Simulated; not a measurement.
# LaAlGe: the cost of one run

Computed with an electronic-structure code (DFT r²SCAN, scalar-relativistic, plane waves, PAW (the target; the first runs use scalar-relativistic PBE), unless a step's input says otherwise).

2 further runs of the same task are left out: 2 that didn't finish. Runs told in other sessions of the task aren't counted.

### Step 1. The starting structure

Symmetry: I4_1md, No. 109, tetragonal system. Conventional cell: a = 4.350 Å, b = 4.350 Å, c = 14.877 Å, α = 90.00°, β = 90.00°, γ = 90.00°. La (site symmetry 2mm) has 6 Ge at 3.29 to 3.32 Å and 6 Al at 3.31 Å in its first shell of neighbours. Al (site symmetry 2mm) has 3 Ge at 2.47 to 2.51 Å in its first shell of neighbours. Ge (site symmetry 2mm) has 3 Al at 2.47 to 2.51 Å in its first shell of neighbours.

Coordinates:

```cif
data_structure
_symmetry_space_group_name_H-M 'P 1'
_symmetry_Int_Tables_number 1
_cell_length_a 8.0496
_cell_length_b 8.0496
_cell_length_c 8.0496
_cell_angle_alpha 148.645
_cell_angle_beta 148.645
_cell_angle_gamma 44.934
_cell_volume 140.78
loop_
_atom_site_label
_atom_site_type_symbol
_atom_site_fract_x
_atom_site_fract_y
_atom_site_fract_z
_atom_site_occupancy
La1 La 0.75000 0.75000 0.00000 1
La2 La 0.50000 0.00000 0.50000 1
Al1 Al 0.33230 0.33230 0.00000 1
Al2 Al 0.08230 0.58230 0.50000 1
Ge1 Ge 0.16600 0.16600 0.00000 1
Ge2 Ge 0.91600 0.41600 0.50000 1
```

### Step 2. Full relaxation (PBE, 6×6×6 mesh)

The input, input.yaml:

```yaml
crystal:
  lattice:
    - [-2.1752027107, 2.1752027107, 7.4386314102]
    - [2.1752027107, -2.1752027107, 7.4386314102]
    - [2.1752027107, 2.1752027107, -7.4386314102]
  atoms:
    - { symbol: La, position: [0.75, 0.75, 0.0] }
    - { symbol: La, position: [0.5, 0.0, 0.5] }
    - { symbol: Al, position: [0.3323, 0.3323, 0.0] }
    - { symbol: Al, position: [0.0823, 0.5823, 0.5] }
    - { symbol: Ge, position: [0.166, 0.166, 0.0] }
    - { symbol: Ge, position: [0.916, 0.416, 0.5] }
basis:
  ecutwfc: 420
  ecutrho_ratio: 4
kpoints:
  mp_grid: { grid: [6, 6, 6] }
hamiltonian:
  xc: pbe
scf:
  occupations: { method: gaussian, width: 0.05 }
output:
  forces: true
  stress: true
  eigenvalues: true
relax:
  f_tol: 0.03
  max_steps: 60
  cell: { stress_tol: 0.3 }
```

Launch:

```
$ dft run input.yaml --threads 4 --pin off --max-ram 7168MiB --backend cpu --events-out ev --progress --plain --runs-dir out
```

What time and memory should one allow on 4 threads of Arm Neoverse V1, shared host?

About 18 s, with a peak of 0.52 GiB.
